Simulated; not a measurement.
# Ga2SbAs: vibrations against volume, part 4 of 4

Aim: for Ga2SbAs, find the equilibrium cell, tighten the relaxation for response calculations and follow the modes with volume.

DFT PBEsol, scalar-relativistic, plane waves, PAW. The steps go on from the part before. This is a trial structure built by rule; it need not be a known or stable form of this composition.

**7. What came out**

What follows sums up all 4 parts. Changes of volume or cell count from the first structure of part 1.

| quantity | value |
| --- | --- |
| relaxed cell (conventional) | a = 4.167 Å, b = 4.167 Å, c = 20.437 Å, α = 90.00°, β = 90.00°, γ = 120.00° |
| space group (0.01 Å) | R3m (No. 160) |
| volume | 25.61 Å³/atom |
| formation energy (elements from runs with the same settings, not shown) | -0.19 eV/atom |

**Reading.** The relaxed volume is 1.8 % larger than at the start. 1 run did not end normally (timeout), so the aim is met only in part. Forces and stress now meet the tight thresholds. Spin-orbit coupling is left out for Sb.

Cost: 5 timed runs behind this (1 unconverged or failed) lasted 4.7 s to 27 min of wall time each (median 2.2 min), on 2 threads of Arm Neoverse V2. The hosts were shared, and the program was a development build.
